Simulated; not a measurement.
**Ti3Ga: what a guessed cell relaxes into**

Aim: relax a trial structure of Ti3Ga and see where it ends, then test the end with a random kick.

Method: DFT PBE, scalar-relativistic, plane waves, PAW.

### 1 The system as given

It takes space group Im-3m (No. 229, cubic). The conventional cell has a = 5.294 Å, b = 5.294 Å, c = 5.294 Å, α = 90.00°, β = 90.00°, γ = 90.00°. Ti (site symmetry 4/mmm) has 4 Ti at 2.65 Å and 2 Ga at 2.65 Å as nearest neighbours. Ga (site symmetry m-3m) is surrounded by 6 Ti at 2.65 Å.

Coordinates:

```cif
data_structure
_symmetry_space_group_name_H-M 'Im-3m'
_symmetry_Int_Tables_number 229
_cell_length_a 5.2944
_cell_length_b 5.2944
_cell_length_c 5.2944
_cell_angle_alpha 90.000
_cell_angle_beta 90.000
_cell_angle_gamma 90.000
_cell_volume 148.41
loop_
_atom_site_label
_atom_site_type_symbol
_atom_site_symmetry_multiplicity
_atom_site_Wyckoff_symbol
_atom_site_fract_x
_atom_site_fract_y
_atom_site_fract_z
_atom_site_occupancy
Ti1 Ti 6 b 0.50000 0.00000 0.00000 1
Ga1 Ga 2 a 0.00000 0.00000 0.00000 1
```

A structure generator made this guess: random cell by space group and Wyckoff sites (Im-3m, No. 229). The dimensions are guesses.

### 2 A first look at the guess

input.yaml reads:

```yaml
crystal:
  lattice:
    - [-2.64721441, 2.64721441, 2.64721441]
    - [2.64721441, -2.64721441, 2.64721441]
    - [2.64721441, 2.64721441, -2.64721441]
  atoms:
    - { symbol: Ti, position: [0.0, 0.5, 0.5] }
    - { symbol: Ti, position: [0.5, 0.0, 0.5] }
    - { symbol: Ti, position: [0.5, 0.5, 0.0] }
    - { symbol: Ga, position: [0.0, 0.0, 0.0] }
basis:
  ecutwfc: 420
kpoints:
  mp_grid: { grid: [4, 4, 4] }
hamiltonian:
  xc: pbe
scf:
  occupations: { method: gaussian, width: 0.1 }
  lower_state_search: "off"
output:
  forces: true
  stress: true
  eigenvalues: true
```

Launch:

```console
$ dft run input.yaml --threads 1 --pin off --max-ram 2560MiB --backend cpu --events-out ev --progress --plain --runs-dir out
```

The program printed, shortened:

```text
[...]
SCF converged after 6 iterations
Free energy (F): -11280.379616 eV
[...]
E sigma→0 (E₀):  -11280.376566 eV
Entropy (-TS):   -0.006099 eV (-1.525 meV/atom)
Fermi energy:    11.620893 eV
[...]
--- Forces (eV/Å), atoms counted from 1 ---
  atom   1  Ti     0.00000000    -0.00000000    -0.00000000
  atom   2  Ti     0.00000000    -0.00000000    -0.00000000
  atom   3  Ti     0.00000000    -0.00000000    -0.00000000
  atom   4  Ga    -0.00000000    -0.00000000     0.00000000
[...]
--- Stress (GPa, compression-positive) ---
       -2.421822       0.000000       0.000000
        0.000000      -2.421822      -0.000000
       -0.000000       0.000000      -2.421822
  P = ⅓ Tr σ = -2.4218 GPa (-24.218 kbar)
--- Band table (eV; the first three rows and the last of 8) ---
[...]
```

Run time: 1.6 s. Hardware: 1 thread of Intel Xeon Platinum 8259CL at 2.50GHz (Skylake/Cascade Lake), shared host; peak memory 0.36 GiB.

From the probe: pressure -2.4 GPa, largest force 0.00 eV/Å, gap on this mesh none (metal). A guess like this is first relaxed loosely on the coarse mesh.

### 3 Rough relaxation on the coarse mesh

input.yaml: that of step 2 with these lines changed.

```diff
@@ -23 +23,6 @@
   eigenvalues: true
+relax:
+  adjacent_minimum: "off"
+  f_tol: 0.04
+  max_steps: 70
+  cell: { stress_tol: 0.4 }
```

Launch:

```console
$ dft run input.yaml --threads 1 --pin off --max-ram 2560MiB --backend cpu --events-out ev --progress --plain --runs-dir out
```

The program printed, shortened:

```text
Warning: RAYON_NUM_THREADS=1 ignored (pool sized by the plan → 1); use --threads N
[...]
Pseudopotentials: kind: paw
Pseudopotential: Ti, paw, valence charge 12, recommended cutoff 420 eV (normal), Ti.paw
Pseudopotential: Ga, paw, valence charge 13, recommended cutoff 420 eV (normal), Ga.paw
Functional definition: PBE
[...]
Crystal: 4 atoms, lattice volume = 74.204 Å³
Basis set: ecut = 420 eV, 1481 PW (Γ), exchange–correlation on 64×64×64 points (8 copies of the dense FFT grid, shifted against one another)
Bands: 30, of which v1, the nominal top of the filled ones, is band 25 counted from 1 (24 counted from 0)
Symmetry: 48 space group operations
Space group: Im-3m (ITA 229), of the structure as read, at distance tolerance 4.2e-5 Å
k-points: 8 of 64
[...]
SCF iter   1: F=—  HF=-11280.379667 eV  |F-HF|=—  |Δ(HF+E_count)|=         —  Δρ=2.92e-3  dr2=3.69e-3  ethr=1.77e-3  ⟨swp⟩=4.9  Hψ=963  notcnv=0
[...]
  atom   4  Ga    -0.00000000     0.00000000     0.00000000
[...]
--- Stress (GPa, compression-positive) ---
        0.328110       0.000000       0.000000
        0.000000       0.328110      -0.000000
        0.000000       0.000000       0.328110
  P = ⅓ Tr σ = 0.3281 GPa (3.281 kbar)
--- Band table (eV; the first three rows and the last of 8) ---
[...]
--- Relaxed structure (2 steps of the walk, 2 accepted, 1 SCFs on fresh bases) ---
  F+E_penalty+E_count = -11280.39652086 eV   max|allowed force component| = 1.710e-29 eV/Å   (the final SCF, on the basis selected at the relaxed cell)
  cell:  # Å, volume = 71.6971 Å³
    - [-2.617061081322292, 2.617061081322292, 2.617061081322292]
    - [2.617061081322292, -2.617061081322292, 2.617061081322292]
    - [2.617061081322292, 2.617061081322292, -2.617061081322292]
  atoms:
    - { symbol: Ti, position: [-2.46769842616402e-35, 0.5, 0.5] }
    - { symbol: Ti, position: [0.5, -4.020214316999177e-35, 0.5] }
    - { symbol: Ti, position: [0.5, 0.5, 1.0681772613731264e-35] }
    - { symbol: Ga, position: [3.220839356931547e-36, -1.1651860026546478e-35, -6.346948144541577e-36] }
```

Run time: 4.7 s. Hardware: 1 thread of Intel Xeon Platinum 8259CL at 2.50GHz (Skylake/Cascade Lake), shared host; peak memory 0.41 GiB.

Step by step:

| step | energy from step 1 (eV/cell) | largest force component (eV/Å) | pressure (GPa) | volume (Å³) |
| --- | --- | --- | --- | --- |
| 1 | 0.0000 | 0.0000 | -2.42 | 74.20 |
| 2 | -0.0174 | 0.0000 | 0.32 | 71.70 |
| 3 | -0.0169 | 0.0000 | 0.33 | 71.70 |

Step 1 is the start. Step 3 repeats the geometry before it on a plane-wave basis chosen anew for that cell, so its energy need not be comparable with the rows above.

Lengths and angles in the start's conventional setting:

|  | before | after | change |
| --- | --- | --- | --- |
| a (Å) | 5.294 | 5.234 | -1.1 % |
| b (Å) | 5.294 | 5.234 | -1.1 % |
| c (Å) | 5.294 | 5.234 | -1.1 % |
| volume (Å³/atom) | 18.55 | 17.92 | -3.4 % |
| shortest distance (Å) | 2.647 | 2.617 | -1.1 % |
| space group (0.01 Å) | Im-3m | Im-3m | same |

The run keeps the 48 symmetry operations of the start, so it could not have lowered the symmetry.

### 4 Coarse relaxation, continued

The end of the coarse run is made exact in the group found at a tolerance of 0.06 Å and reduced to its primitive cell.

input.yaml: that of step 3 with these lines changed.

```diff
@@ -2,5 +2,5 @@
   lattice:
-    - [-2.64721441, 2.64721441, 2.64721441]
-    - [2.64721441, -2.64721441, 2.64721441]
-    - [2.64721441, 2.64721441, -2.64721441]
+    - [-2.6170610813, 2.6170610813, 2.6170610813]
+    - [2.6170610813, -2.6170610813, 2.6170610813]
+    - [2.6170610813, 2.6170610813, -2.6170610813]
   atoms:
@@ -13,3 +13,3 @@
 kpoints:
-  mp_grid: { grid: [4, 4, 4] }
+  mp_grid: { grid: [6, 6, 6] }
 hamiltonian:
```

Launch:

```console
$ dft run input.yaml --threads 1 --pin off --max-ram 2560MiB --backend cpu --events-out ev --progress --plain --runs-dir out
```

The program printed, shortened:

```text
[...]
relax step   3: F+E_penalty+E_count = -11280.26604969 eV  Δ(F+E_penalty+E_count) = -1.689e-4 eV  max|allowed force component| = 9.315e-29 eV/Å  Δτ_max = 0.0000 Å  P = -0.074 GPa  Ω = 72.898 Å³  stress off target by 7.36e-2 GPa  SCF on the basis re-selected at this cell (its energy is not [...]
SCF converged after 6 iterations
Free energy (F): -11280.266050 eV
[...]
E sigma→0 (E₀):  -11280.255674 eV
Entropy (-TS):   -0.020752 eV (-5.188 meV/atom)
Fermi energy:    11.983333 eV
[...]
--- Forces (eV/Å), atoms counted from 1 ---
  atom   1  Ti     0.00000000     0.00000000     0.00000000
  atom   2  Ti    -0.00000000     0.00000000    -0.00000000
  atom   3  Ti    -0.00000000     0.00000000     0.00000000
  atom   4  Ga     0.00000000    -0.00000000    -0.00000000
[...]
--- Stress (GPa, compression-positive) ---
       -0.073585      -0.000000       0.000000
        0.000000      -0.073585      -0.000000
        0.000000       0.000000      -0.073585
  P = ⅓ Tr σ = -0.0736 GPa (-0.736 kbar)
--- Band table (eV; the first three rows and the last of 16) ---
[...]
--- Relaxed structure (2 steps of the walk, 2 accepted, 1 SCFs on fresh bases) ---
  F+E_penalty+E_count = -11280.26604969 eV   max|allowed force component| = 9.315e-29 eV/Å   (the final SCF, on the basis selected at the relaxed cell)
  cell:  # Å, volume = 72.8985 Å³
    - [-2.6315973720896824, 2.6315973720896824, 2.6315973720896824]
    - [2.6315973720896824, -2.6315973720896824, 2.6315973720896824]
    - [2.6315973720896824, 2.6315973720896824, -2.6315973720896824]
  atoms:
    - { symbol: Ti, position: [6.901002993964999e-35, 0.5000000000000001, 0.5000000000000001] }
    - { symbol: Ti, position: [0.5000000000000001, -2.525641913684144e-34, 0.5000000000000001] }
    - { symbol: Ti, position: [0.5000000000000001, 0.5000000000000001, -6.70345623868357e-35] }
    - { symbol: Ga, position: [-3.98619680932914e-35, 5.871974530665617e-34, 4.062854440277777e-34] }
```

Wall time 7.6 s (1 thread of Intel Xeon Platinum 8259CL at 2.50GHz (Skylake/Cascade Lake), shared host); peak memory 0.44 GiB.

### 5 Spin check on a coarse mesh

input.yaml reads:

```yaml
crystal:
  lattice:
    - [-2.6315973721, 2.6315973721, 2.6315973721]
    - [2.6315973721, -2.6315973721, 2.6315973721]
    - [2.6315973721, 2.6315973721, -2.6315973721]
  atoms:
    - { symbol: Ti, position: [0.0, 0.5, 0.5], spin: 1.0 }
    - { symbol: Ti, position: [0.5, 0.0, 0.5], spin: 1.0 }
    - { symbol: Ti, position: [0.5, 0.5, 0.0], spin: 1.0 }
    - { symbol: Ga, position: [0.0, 0.0, 0.0] }
basis:
  ecutwfc: 420
kpoints:
  mp_grid: { grid: [6, 6, 6] }
hamiltonian:
  xc: pbe
scf:
  occupations: { method: gaussian, width: 0.1 }
  lower_state_search: "off"
output:
  forces: true
  stress: true
  eigenvalues: true
  populations: true
magnetization:
  spin_polarized: true
```

Launch:

```console
$ dft run input.yaml --threads 1 --pin off --max-ram 2560MiB --backend cpu --events-out ev --progress --plain --runs-dir out
```

The program printed, shortened:

```text
[...]
SCF converged after 18 iterations
Magnetization: -0.0000 μB (24.5000 up, 24.5000 down)
Absolute magnetization: 0.0000 μB (∫|ρ↑−ρ↓|, with the PAW one-centre terms)
Spin contamination: 0.0000 ħ² per cell (⟨S²⟩ above its minimum at these occupations)
Per-site moments (μB) at R_I (Å): [(-2.12224430993988e-6, 1.08553391599125), (-2.122244310110696e-6, 1.08553391599125), (-2.1222443098451672e-6, 1.08553391599125), (1.177714694759152e-6, 1.08553391599125)]
Free energy (F): -11280.266050 eV
[...]
E sigma→0 (E₀):  -11280.255674 eV
Entropy (-TS):   -0.020752 eV (-5.188 meV/atom)
Fermi energy:    11.983335 eV
[...]
--- Forces (eV/Å), atoms counted from 1 ---
  atom   1  Ti     0.00000000    -0.00000000     0.00000000
  atom   2  Ti     0.00000000    -0.00000000     0.00000000
  atom   3  Ti     0.00000000    -0.00000000     0.00000000
  atom   4  Ga    -0.00000000     0.00000000     0.00000000
[...]
--- Stress (GPa, compression-positive) ---
       -0.073588      -0.000000      -0.000000
        0.000000      -0.073588       0.000000
       -0.000000      -0.000000      -0.073588
  P = ⅓ Tr σ = -0.0736 GPa (-0.736 kbar)
--- Band table (eV; the first three rows and the last of 32) ---
[...]
--- Löwdin populations: 4 sites ---
  site symbol       q [e]    m [muB]
     0     Ti     11.5875    -0.0000
     1     Ti     11.5875    -0.0000
     2     Ti     11.5875    -0.0000
     3     Ga     14.0262     0.0000
  spilling = 0.004312 (of n_electrons = 49.000000)
```

It took 8.9 s on 1 thread of Intel Xeon Platinum 8259CL at 2.50GHz (Skylake/Cascade Lake), shared host; peak memory 0.45 GiB.

Site by site:

```
atom  Löwdin electrons
 Ti1             11.59
 Ti2             11.59
 Ti3             11.59
 Ga4             14.03
```

The Löwdin counts miss 0.21 of the 49 electrons, which the atomic orbitals do not span, so they are no charges.

The same cell is solved with trial moments on Ti. The largest site moment that stays is 0.00 μB and the cell's total 0.00 μB. The workflow keeps spin only above 0.25 μB on a site, so the next run goes without spin.

(Continued in part 2 of 2.)
